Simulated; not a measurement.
**BeSnP2 (II-IV-V2 ordering on zincblende lattice): Wannier inputs, tried as typed**

Which of these Wannier inputs for BeSnP2 (II-IV-V2 ordering on zincblende lattice) end well? Each is run as it stands.

Method: plane waves, PAW; the settings change from run to run, as each input shows, in the unnamed code.

2 further runs of the same task are left out: 2 that didn't finish. Runs told in other sessions of the task aren't counted.

### 1 The starting structure

The structure is tetragonal, space group P-4m2 (No. 115). Conventional cell: a = 3.860 Å, b = 3.860 Å, c = 5.385 Å, α = 90.00°, β = 90.00°, γ = 90.00°. Be (site symmetry -4m2) has 4 P at 2.22 Å in its first shell of neighbours. P (site symmetry 2mm) is surrounded by 2 Be at 2.22 Å and 2 Sn at 2.50 Å. Sn (site symmetry -4m2) has 4 P at 2.50 Å in its first shell of neighbours.

As a file:

```cif
data_structure
_symmetry_space_group_name_H-M 'P 1'
_symmetry_Int_Tables_number 1
_cell_length_a 3.8604
_cell_length_b 3.8604
_cell_length_c 5.3846
_cell_angle_alpha 90.000
_cell_angle_beta 90.000
_cell_angle_gamma 90.000
_cell_volume 80.24
loop_
_atom_site_label
_atom_site_type_symbol
_atom_site_fract_x
_atom_site_fract_y
_atom_site_fract_z
_atom_site_occupancy
Be1 Be 0.00000 0.00000 0.00000 1
P1 P 0.00000 0.50000 0.20434 1
Sn1 Sn 0.50000 0.50000 0.50000 1
P2 P 0.50000 0.00000 0.79566 1
```

Cell and atoms come from an earlier r2SCAN relaxation. No run includes spin-orbit coupling, which matters for Sn.

### 2 Run 1

Contents of input.yaml:

```yaml
crystal:
  lattice:
    - [3.8603581535, 0.0, 0.0]
    - [0.0, 3.8603581535, 0.0]
    - [0.0, 0.0, 5.3845528571]
  atoms:
    - { symbol: Be, position: [0.0, 0.0, 0.0] }
    - { symbol: P, position: [0.0, 0.5, 0.2043383486] }
    - { symbol: Sn, position: [0.5, 0.5, 0.5] }
    - { symbol: P, position: [0.5, 0.0, 0.7956616514] }
kpoints:
  mp_grid: { grid: [6, 6, 4] }
  band_path:
    path:
      - [[0.0, 0.0, 0.0], [-1.634421418478e-51, 0.5, -9.497080833923e-34], [0.5, 0.5, -3.588217021718e-19], [0.0, 0.0, 0.0], [-7.73708319617e-36, -4.974429192413e-50, 0.5], [-7.73708319617e-36, 0.5, 0.5], [0.5, 0.5, 0.5], [-7.73708319617e-36, -4.974429192413e-50, 0.5]]
      - [[-1.634421418478e-51, 0.5, -9.497080833923e-34], [-7.73708319617e-36, 0.5, 0.5]]
      - [[0.5, 0.5, -3.588217021718e-19], [0.5, 0.5, 0.5]]
    npoints: 10
hamiltonian:
  xc: r2scan
scf:
  occupations: { method: fixed }
  n_extra_bands: 8
output:
  forces: false
  stress: false
  eigenvalues: true
  wannier:
    kmesh: [4, 4, 4]
    projections:
      - { species: Sn, l: s, shell: 5 }
      - { species: Be, l: s, shell: 2 }
      - { species: P, l: p, shell: 3 }
    minimise: true
    write_hr: true
    conv_tol: 1.0e-08
    max_iter: 3000
    disentanglement: { window: [-3.04, 19.71], frozen_window: [-0.04, 8.51] }
  write_density: true
  write_potential: true
  elf: true
  volumetric_format: npy
```

Run with:

```sh
$ dft run input.yaml --threads 4 --pin off --max-ram 3686MiB --backend cpu --events-out ev --progress --plain --runs-dir out
```

The program printed:

```text
Warning: RAYON_NUM_THREADS=4 ignored (pool sized by the plan → 4); use --threads N
scf.n_extra_bands = 8 over 13 filled bands (N_el = 26.0): the run solves 21 bands
Engine: dft, aarch64-unknown-linux-gnu
Pseudopotentials: kind: paw
Pseudopotential: Be, paw, valence charge 2, recommended cutoff 500 eV (meta_gga), Be.paw
Pseudopotential: P, paw, valence charge 5, recommended cutoff 500 eV (meta_gga), P.paw
Pseudopotential: Sn, paw, valence charge 14, recommended cutoff 500 eV (meta_gga), Sn.paw
Functional definition: r2SCAN
  parameter k0 = 0.174
  parameter k1 = 0.065
  parameter a1 = 4.9479
  exchange = r2scan_x(k0 = k0, k1 = k1, a1 = a1)
  correlation = r2scan_c
Crystal: 4 atoms, lattice volume = 80.243 Å³
Basis set: ecut = 500 eV, 1983 PW (Γ), exchange–correlation on 120×120×160 points (64 copies of the dense FFT grid, shifted against one another)
Bands: 21, of which v1, the nominal top of the filled ones, is band 13 counted from 1 (12 counted from 0)
Symmetry: 8 space group operations
Space group: P-4m2 (ITA 115), of the structure as read, at distance tolerance 4.3e-5 Å
k-points: 30 of 144 (time reversal used)
Non-local potential: Be, projectors of the file, l = 0: 2, l = 1: 2, l = 2: 1
Non-local potential: P, projectors of the file, l = 0: 2, l = 1: 2, l = 2: 2
Non-local potential: Sn, projectors of the file, l = 0: 2, l = 1: 2, l = 2: 2, l = 3: 2
PAW form: soft (Blöchl's): semilocal exchange-correlation on the pseudo side does not see the compensation charge
PAW frozen core: Be, regenerated for the run's functional (the file was generated under x = pbe(κ = 0.804, μ = 0.2195149727645171), c = pbe(β = 0.06672455060314922))
PAW frozen core: P, regenerated for the run's functional (the file was generated under x = pbe(κ = 0.804, μ = 0.2195149727645171), c = pbe(β = 0.06672455060314922))
PAW frozen core: Sn, regenerated for the run's functional (the file was generated under x = pbe(κ = 0.804, μ = 0.2195149727645171), c = pbe(β = 0.06672455060314922))
PAW one-centre angular grid: Be, 302 points (default); XC on 255 of its mesh's 2635 points in the sphere
PAW one-centre angular grid: P, 302 points (default); XC on 160 Gauss nodes
PAW one-centre angular grid: Sn, 590 points (default); XC on 249 of its mesh's 2787 points in the sphere
Initial density: superposition of atomic densities (neutral atoms: chi_scale 0, normalization atom), corrected by the library's trained network
Initial wavefunctions: pseudopotential atomic-orbital guess
Functional: x = r2scan, c = r2scan; τ floored in thin density (d = 2e-4 eV/Å³)
SCF iter   1: F=—  HF=-7651.374702 eV  |F-HF|=—  |Δ(HF+E_count)|=         —  Δρ=4.50e-3  dr2=9.78e-3  dr2_τ=3.22e-2  ethr=1.77e-3  ⟨swp⟩=5.3  Hψ=2979  notcnv=0  defer=169
preconditioner: auto → none  [insulator: Δε(μ)=0.723 eV  Ē_g=10.782 eV  n_scr=14 (ndim 8)  ℏωp=16.6 eV  f_vac=0.000  ε∞_Penn≈3.4]
SCF iter   2: F=—  HF=-7651.428344 eV  |F-HF|=—  |Δ(HF+E_count)|=   5.36e-2  Δρ=2.24e-3  dr2=2.91e-3  dr2_τ=6.51e-5  ethr=3.76e-5  ⟨swp⟩=3.2  Hψ=1513  notcnv=0  defer=177
SCF iter   3: F=—  HF=-7651.429400 eV  |F-HF|=—  |Δ(HF+E_count)|=   1.06e-3  Δρ=9.11e-4  dr2=1.80e-3  dr2_τ=1.13e-5  ethr=1.12e-5  ⟨swp⟩=4.0  Hψ=1102  notcnv=0  defer=177
SCF iter   4: F=—  HF=-7651.428938 eV  |F-HF|=—  |Δ(HF+E_count)|=   4.62e-4  Δρ=1.58e-4  dr2=2.32e-5  dr2_τ=1.77e-6  ethr=6.92e-6  ⟨swp⟩=2.2  Hψ=774  notcnv=0  defer=177
SCF iter   5: F=—  HF=-7651.428936 eV  |F-HF|=—  |Δ(HF+E_count)|=   2.40e-6  Δρ=3.44e-5  dr2=1.07e-6  dr2_τ=4.48e-8  ethr=8.91e-8  ⟨swp⟩=2.8  Hψ=1059  notcnv=0  defer=176
SCF iter   6: F=-7651.428936 eV  HF=-7651.428936 eV  |F-HF|=6.86e-8  |Δ(HF+E_count)|=   1.59e-7  Δρ=1.21e-5  dr2=6.40e-8  dr2_τ=3.42e-9  ethr=3.85e-10  ⟨swp⟩=9.7  Hψ=4102  notcnv=0
SCF 1 converged in 6 iterations: F = -7651.428936 eV  dr2 = 6.40e-8
NSCF: frozen V_eff on 93 k-points
NSCF: frozen V_eff on 21 k-points
the Wannier pass solved 21 of the 64 points of its mesh, and has the states at the others by symmetry: states obtained by the crystal's operations at points that were solved too leave a residual of 2.73e-13 eV (read by the count's bands and the next), within 8.33e-6 eV
NSCF: frozen V_eff on 21 k-points
the Wannier pass solved 21 of the 64 points of its mesh, and has the states at the others by symmetry: states obtained by the crystal's operations at points that were solved too leave a residual of 3.83e-13 eV (read by the count's bands and the next), within 8.33e-6 eV
NSCF: frozen V_eff on 21 k-points
the Wannier pass solved 21 of the 64 points of its mesh, and has the states at the others by symmetry: states obtained by the crystal's operations at points that were solved too leave a residual of 7.25e-13 eV (read by the count's bands and the next), within 8.33e-6 eV
SCF converged after 6 iterations
Free energy (F): -7651.428936 eV
Harris-Foulkes:  -7651.428936 eV  (|F-HF|=6.86e-8)
Internal energy: -7651.428936 eV  (E = F + TS)
E sigma→0 (E₀):  -7651.428936 eV
Fermi energy:    6.958001 eV
--- Per-component energies (eV) ---
  E_band       = -124.397039
  E_kinetic    = 346.023337
  E_local      = -1371.344659  (includes V_loc(G=0)·N_el)
  E_nonlocal   = 39.343316
  E_hartree    = 745.112947
  E_xc         = -508.870749
  E_vxc        = -254.808751  (∫ρ·V_xc dr)
  E_paw        = -5375.681453  (= ΣΔE_a)
  E_vpaw       = -386.957940  (= ΣTr[D̂ρ^β])
  E_aug_tail   = 0.000000  (compensation charges beyond the density's cutoff)
  E_vtau       = 13.120308  (kinetic-family band-sum trace: ∫τ·v_τ [+ j·A + Jᵃ·Aᵃ] dr)
  E_ewald      = -1526.553285
  E_core_change = 0.541608  (= ΣΔE_core)
  E_smearing   = -0.000000  (= −TS)
  E_closure    = 0.000000  (closes the sum)
  Σ components = -7651.428936   (vs F -7651.428936, Δ=0.00e0)
--- Band table (eV; the first three rows and the last of 30) ---
  k-point 0: bands = ["-15.2067", "-15.1440", "-15.1440", "-15.0980", "-15.0825", "-6.0379", "-3.0330", "0.3052", "3.9551", "3.9551", "6.5300", "6.9580", "6.9580", "8.5709", "9.0264", "10.4581", "10.7196", "10.7196", "11.0017", "16.8600", "16.9806"]
  k-point 1: bands = ["-15.2067", "-15.1442", "-15.1442", "-15.0973", "-15.0825", "-5.7791", "-3.7892", "1.3119", "4.2328", "4.2328", "5.4690", "6.2222", "6.2222", "8.5813", "9.9638", "10.4551", "11.2296", "11.7087", "11.7087", "14.9417", "16.2604"]
  k-point 2: bands = ["-15.2068", "-15.1444", "-15.1444", "-15.0966", "-15.0824", "-5.2278", "-4.6965", "2.6408", "4.1189", "4.8742", "4.8742", "5.2414", "5.2414", "9.2794", "9.3915", "11.1904", "11.6862", "13.0682", "13.0682", "13.4564", "14.7061"]
  k-point 29: bands = ["-15.1754", "-15.1754", "-15.1108", "-15.1108", "-15.0715", "-3.0556", "-3.0556", "-0.6413", "2.2610", "2.3381", "3.2013", "3.2013", "4.0490", "11.3901", "11.6989", "11.6989", "12.8277", "13.5187", "13.5187", "13.5707", "14.4237"]
Error: a combination of the trial orbitals is all but absent from the optimal subspace at ik = 2: its weight there is 1.8e-15 of the largest combination's or less, which the computation cannot tell from zero, so that the projections give no starting gauge (the trial orbitals are those of output.wannier.projections, and ik = 2 is k-point 3 of the .win and .amn files); move output.wannier.disentanglement.frozen_window, whose bands are always kept in the subspace
```

Run time: 11 s. Hardware: 4 threads of Arm Neoverse V2, shared host; peak memory 0.51 GiB.

Diagnosis: The run stopped with an error. Some combination of the trial orbitals has almost no weight, at one k point, in the states chosen from the window. Cure: choose trial orbitals that match the bands, or move the windows as the message advises.

### 3 Run 2

Contents of input.yaml:

```yaml
crystal:
  lattice:
    - [3.8603581535, 0.0, 0.0]
    - [0.0, 3.8603581535, 0.0]
    - [0.0, 0.0, 5.3845528571]
  atoms:
    - { symbol: Be, position: [0.0, 0.0, 0.0] }
    - { symbol: P, position: [0.0, 0.5, 0.2043383486] }
    - { symbol: Sn, position: [0.5, 0.5, 0.5] }
    - { symbol: P, position: [0.5, 0.0, 0.7956616514] }
kpoints:
  mp_grid: { grid: [4, 4, 4] }
  band_path:
    path:
      - [0.0, 0.0, 0.0]
      - [0.0, 0.5, 0.0]
      - [0.5, 0.5, 0.0]
      - [0.0, 0.0, 0.5]
      - [0.0, 0.5, 0.5]
      - [0.5, 0.5, 0.5]
    npoints: 1
hamiltonian:
  xc: hse06
scf:
  occupations: { method: fixed }
  n_extra_bands: 8
output:
  forces: false
  stress: false
  eigenvalues: true
  wannier:
    kmesh: [4, 4, 4]
    projections:
      - { species: Sn, l: s, shell: 5 }
      - { species: Be, l: s, shell: 2 }
      - { species: P, l: p, shell: 3 }
    minimise: true
    write_hr: true
    conv_tol: 1.0e-08
    max_iter: 3000
    disentanglement: { window: [-3.32, 19.88], frozen_window: [-0.32, 8.68] }
```

Run with:

```sh
$ dft run input.yaml --threads 4 --pin off --max-ram 3686MiB --backend cpu --events-out ev --progress --plain --runs-dir out
```

The program printed:

```text
Warning: RAYON_NUM_THREADS=4 ignored (pool sized by the plan → 4); use --threads N
scf.n_extra_bands = 8 over 13 filled bands (N_el = 26.0): the run solves 21 bands
Engine: dft, aarch64-unknown-linux-gnu
Pseudopotentials: kind: paw
Pseudopotential: Be, paw, valence charge 2, recommended cutoff 420 eV (normal), Be.paw
Pseudopotential: P, paw, valence charge 5, recommended cutoff 420 eV (normal), P.paw
Pseudopotential: Sn, paw, valence charge 14, recommended cutoff 420 eV (normal), Sn.paw
Functional definition: HSE06
  parameter a = 0.25
  parameter omega = 0.11/bohr
  exchange = pbe_x - a*pbe_x_sr(omega) + a*exact_x_sr(omega)
  correlation = pbe_c
davidson cushion auto → on  (no smearing: the cushion is to keep the highest requested band from converging to the state above it; pin scf.eigensolver.cushion to override)
Crystal: 4 atoms, lattice volume = 80.243 Å³
Basis set: ecut = 420 eV, 1545 PW (Γ)
Bands: 21, of which v1, the nominal top of the filled ones, is band 13 counted from 1 (12 counted from 0)
Symmetry: 8 space group operations
Space group: P-4m2 (ITA 115), of the structure as read, at distance tolerance 4.3e-5 Å
k-points: 18 of 64 (time reversal used)
Non-local potential: Be, projectors of the file, l = 0: 2, l = 1: 2, l = 2: 1
Non-local potential: P, projectors of the file, l = 0: 2, l = 1: 2, l = 2: 2
Non-local potential: Sn, projectors of the file, l = 0: 2, l = 1: 2, l = 2: 2, l = 3: 2
PAW form: soft (Blöchl's): semilocal exchange-correlation on the pseudo side does not see the compensation charge
PAW frozen core: Be, regenerated for the run's functional, and the local potential with it (the file was generated under x = pbe(κ = 0.804, μ = 0.2195149727645171), c = pbe(β = 0.06672455060314922))
PAW frozen core: P, regenerated for the run's functional, and the local potential with it (the file was generated under x = pbe(κ = 0.804, μ = 0.2195149727645171), c = pbe(β = 0.06672455060314922))
PAW frozen core: Sn, regenerated for the run's functional, and the local potential with it (the file was generated under x = pbe(κ = 0.804, μ = 0.2195149727645171), c = pbe(β = 0.06672455060314922))
PAW one-centre angular grid: Be, 110 points (default); XC on 64 Gauss nodes
PAW one-centre angular grid: P, 110 points (default); XC on 64 Gauss nodes
PAW one-centre angular grid: Sn, 590 points (default); XC on 64 Gauss nodes
Initial density: superposition of atomic densities (neutral atoms: chi_scale 0, normalization atom), corrected by the library's trained network
Initial wavefunctions: pseudopotential atomic-orbital guess
Functional: x = pbe(κ = 0.804, μ = 0.2195149727645171), c = pbe(β = 0.06672455060314922), warm-up for x = pbe(κ = 0.804, μ = 0.2195149727645171) + 0.25 (exact − pbe) at short range (hse, ω = 0.20786987370883472 Å⁻¹), c = pbe(β = 0.06672455060314922); HSE06 as pw.x's `hse` composes it (authors' and Libxc's form: `xc: wpbeh`)
SCF iter   1: F=—  HF=-7629.148837 eV  |F-HF|=—  |Δ(HF+E_count)|=         —  Δρ=1.29e-3  dr2=1.16e-3  ethr=1.77e-3  ⟨swp⟩=9.8  Hψ=2059  notcnv=0
preconditioner: auto → none  [insulator: Δε(μ)=0.527 eV  Ē_g=10.128 eV  n_scr=14 (ndim 8)  ℏωp=16.6 eV  f_vac=0.000]
SCF iter   2: F=—  HF=-7629.149655 eV  |F-HF|=—  |Δ(HF+E_count)|=   8.18e-4  Δρ=6.17e-4  dr2=2.95e-4  ethr=4.46e-6  ⟨swp⟩=5.3  Hψ=1408  notcnv=0  defer=6
SCF iter   3: F=—  HF=-7629.149820 eV  |F-HF|=—  |Δ(HF+E_count)|=   1.65e-4  Δρ=3.05e-4  dr2=1.13e-4  ethr=1.13e-6  ⟨swp⟩=3.9  Hψ=1048  notcnv=0
iter 4 solved again at ethr=3.66e-9 eV; its pass at ethr=4.36e-7 eV (dr2=9.52e-7 eV) is discarded
SCF iter   4: F=-7629.149852 eV  HF=-7629.149851 eV  |F-HF|=1.66e-6  |Δ(HF+E_count)|=   3.06e-5  Δρ=3.74e-5  dr2=9.55e-7  ethr=3.66e-9  ⟨swp⟩=4.7  Hψ=2380  notcnv=0
SCF 1 stopped early in 4 iterations: F = -7629.149852 eV  dr2 = 9.55e-7
Initial density: handed on by an earlier stage of this run
Initial wavefunctions: those handed on with the density
Functional: x = pbe(κ = 0.804, μ = 0.2195149727645171) + 0.25 (exact − pbe) at short range (hse, ω = 0.20786987370883472 Å⁻¹), c = pbe(β = 0.06672455060314922); HSE06 as pw.x's `hse` composes it (authors' and Libxc's form: `xc: wpbeh`)
Exchange kernel: α = 0.2500, screened, ω = 0.2079 Å⁻¹, Wigner–Seitz truncation, v(0) = 1036.1732 eV·Å³, q-mesh 4×4×4, nearest image of the exchange supercell L = 15.44 Å, pair-density grid 18×18×24, without the augmentation charges, whose exchange is taken in its separable form by FFT convolution over the k-point mesh (sized by the pseudopotential files, 25×25×40 at the most), smooth part of the exact exchange by density-matrix convolution
Frozen-core exchange: fock
SCF iter   1: F=—  HF=-7634.524742 eV  |F-HF|=—  |Δ(HF+E_count)|=         —  Δρ=4.46e-3  dr2=8.63e-3  ethr=3.67e-8  ⟨swp⟩=9.8  Hψ=2772  notcnv=0
preconditioner: auto → none  [insulator: Δε(μ)=1.146 eV  Ē_g=11.538 eV  n_scr=14 (ndim 8)  ℏωp=16.6 eV  f_vac=0.000]
SCF iter   2: F=—  HF=-7634.522314 eV  |F-HF|=—  |Δ(HF+E_count)|=   2.43e-3  Δρ=1.80e-3  dr2=2.04e-3  ethr=3.67e-8  ⟨swp⟩=5.3  Hψ=1670  notcnv=0
SCF iter   3: F=—  HF=-7634.528704 eV  |F-HF|=—  |Δ(HF+E_count)|=   6.39e-3  Δρ=7.78e-4  dr2=2.79e-4  ethr=3.67e-8  ⟨swp⟩=5.8  Hψ=1843  notcnv=0  defer=2
SCF iter   4: F=—  HF=-7634.528635 eV  |F-HF|=—  |Δ(HF+E_count)|=   6.91e-5  Δρ=8.03e-5  dr2=2.14e-5  ethr=3.67e-8  ⟨swp⟩=4.2  Hψ=1439  notcnv=0
SCF iter   5: F=-7634.528714 eV  HF=-7634.528718 eV  |F-HF|=3.76e-6  |Δ(HF+E_count)|=   8.27e-5  Δρ=8.87e-5  dr2=6.58e-6  ethr=3.67e-8  ⟨swp⟩=4.6  Hψ=1365  notcnv=0
SCF 2 stopped early in 5 iterations: F = -7634.528714 eV  dr2 = 6.58e-6
hybrid outer 1: dexx = +7.594e-3 eV, tail = 3.49e-5 eV
Exchange kernel: α = 0.2500, screened, ω = 0.2079 Å⁻¹, Wigner–Seitz truncation, v(0) = 1036.1732 eV·Å³, q-mesh 4×4×4, nearest image of the exchange supercell L = 15.44 Å, pair-density grid 18×18×24, without the augmentation charges, whose exchange is taken in its separable form by FFT convolution over the k-point mesh (sized by the pseudopotential files, 25×25×40 at the most), smooth part of the exact exchange by density-matrix convolution
Frozen-core exchange: fock
SCF iter   1: F=—  HF=-7634.528684 eV  |F-HF|=—  |Δ(HF+E_count)|=         —  Δρ=2.10e-5  dr2=5.41e-7  ethr=6.72e-7  ⟨swp⟩=3.0  Hψ=896  notcnv=0
preconditioner: auto → none  [insulator: Δε(μ)=1.197 eV  Ē_g=11.550 eV  n_scr=14 (ndim 8)  ℏωp=16.6 eV  f_vac=0.000]
iter 2 solved again at ethr=1.07e-10 eV; its pass at ethr=1.93e-9 eV (dr2=2.79e-8 eV) is discarded
SCF iter   2: F=-7634.528684 eV  HF=-7634.528684 eV  |F-HF|=3.89e-9  |Δ(HF+E_count)|=   1.20e-7  Δρ=8.17e-6  dr2=8.44e-8  ethr=1.07e-10  ⟨swp⟩=2.2  Hψ=2270  notcnv=0
SCF 3 converged in 2 iterations: F = -7634.528684 eV  dr2 = 8.44e-8
hybrid outer 2: dexx = +2.789e-7 eV, tail = 1.84e-7 eV, Δε = 4.12e-3 eV (about 5.74e-4 eV left of the loop's levels)
the search or the solves at the SCF's close seem to have found levels that the self-consistency loop had missed (the run counts 1). By its estimate they hold under 1e-12 electrons; where the run keeps them, the occupations were computed again with them
NSCF: frozen V_eff on 6 k-points
NSCF: frozen V_eff on 21 k-points
the Wannier pass solved 21 of the 64 points of its mesh, and has the states at the others by symmetry: states obtained by the crystal's operations at points that were solved too leave a residual of 9.39e-14 eV (read by the count's bands and the next), within 8.33e-6 eV
NSCF: frozen V_eff on 21 k-points
the Wannier pass solved 21 of the 64 points of its mesh, and has the states at the others by symmetry: states obtained by the crystal's operations at points that were solved too leave a residual of 1.21e-13 eV (read by the count's bands and the next), within 8.33e-6 eV
NSCF: frozen V_eff on 21 k-points
the Wannier pass solved 21 of the 64 points of its mesh, and has the states at the others by symmetry: states obtained by the crystal's operations at points that were solved too leave a residual of 1.58e-13 eV (read by the count's bands and the next), within 8.33e-6 eV
hybrid SCF converged: 2 outer / 7 inner (+4 warm-up), last move |dexx| = 2.79e-7 eV, tail = 1.84e-7 eV
Stability not checked: this state was not tested for a lower state beside it, because the functional holds exact exchange (a hybrid, or Hartree-Fock), whose exchange loop this test does not read (fock_operator; see scf.lower_state_search)
Free energy (F): -7634.528684 eV
Frozen-core exchange: fock
Harris-Foulkes:  -7634.528684 eV  (|F-HF|=3.89e-9)
Internal energy: -7634.528684 eV  (E = F + TS)
E sigma→0 (E₀):  -7634.528684 eV
Fermi energy:    6.679270 eV
--- Per-component energies (eV) ---
  E_band       = -149.353544
  E_kinetic    = 345.824065
  E_local      = -1370.366540  (includes V_loc(G=0)·N_el)
  E_nonlocal   = 39.341707
  E_hartree    = 745.158409
  E_xc         = -415.596919
  E_vxc        = -190.996415  (∫ρ·V_xc dr)
  E_exx        = -55.288130  (= α·E_x^exact, valence–valence)
  E_paw        = -5397.146998  (= ΣΔE_a)
  E_vpaw       = -352.896062  (= ΣTr[D̂ρ^β])
  E_aug_tail   = 0.000005  (compensation charges beyond the density's cutoff)
  E_ewald      = -1526.553285
  E_core_change = 0.099002  (= ΣΔE_core)
  E_smearing   = -0.000000  (= −TS)
  E_closure    = -0.000000  (closes the sum)
  Σ components = -7634.528684   (vs F -7634.528684, Δ=0.00e0)
--- Band table (eV; the first three rows and the last of 18) ---
  k-point 0: bands = ["-16.7973", "-16.7408", "-16.7408", "-16.6905", "-16.6753", "-7.0670", "-3.9012", "-0.3570", "3.5222", "3.5222", "6.2852", "6.6793", "6.6793", "8.7288", "9.1027", "10.5525", "10.9831", "10.9831", "11.2414", "17.0506", "17.2138"]
  k-point 1: bands = ["-16.7974", "-16.7410", "-16.7410", "-16.6897", "-16.6753", "-6.7930", "-4.7026", "0.7136", "3.8176", "3.8176", "5.1640", "5.9246", "5.9246", "8.6940", "10.1506", "10.6317", "11.3584", "11.9883", "11.9883", "15.1744", "16.5797"]
  k-point 2: bands = ["-16.7974", "-16.7412", "-16.7412", "-16.6890", "-16.6753", "-6.1987", "-5.6744", "2.1253", "3.7276", "4.4949", "4.4949", "4.8977", "4.8977", "9.4230", "9.5588", "11.3861", "11.8405", "13.4012", "13.4012", "13.6557", "14.9925"]
  k-point 17: bands = ["-16.7711", "-16.7711", "-16.7048", "-16.7031", "-16.6658", "-3.9280", "-3.9280", "-1.3064", "1.6522", "1.8694", "2.7577", "2.7577", "3.5745", "11.7695", "11.9331", "11.9331", "13.0728", "13.6962", "13.7039", "13.7039", "14.7606"]
Error: a combination of the trial orbitals is all but absent from the optimal subspace at ik = 2: its weight there is 1.8e-15 of the largest combination's or less, which the computation cannot tell from zero, so that the projections give no starting gauge (the trial orbitals are those of output.wannier.projections, and ik = 2 is k-point 3 of the .win and .amn files); move output.wannier.disentanglement.frozen_window, whose bands are always kept in the subspace
```

Run time: 2.8 min. Hardware: 4 threads of Arm Neoverse V2, shared host; peak memory 1.6 GiB.

Diagnosis: The run stopped with an error. Some combination of the trial orbitals has almost no weight, at one k point, in the states chosen from the window. To mend it, choose trial orbitals that match the bands, or move the windows as the message advises.

(Continued in part 2 of 2.)
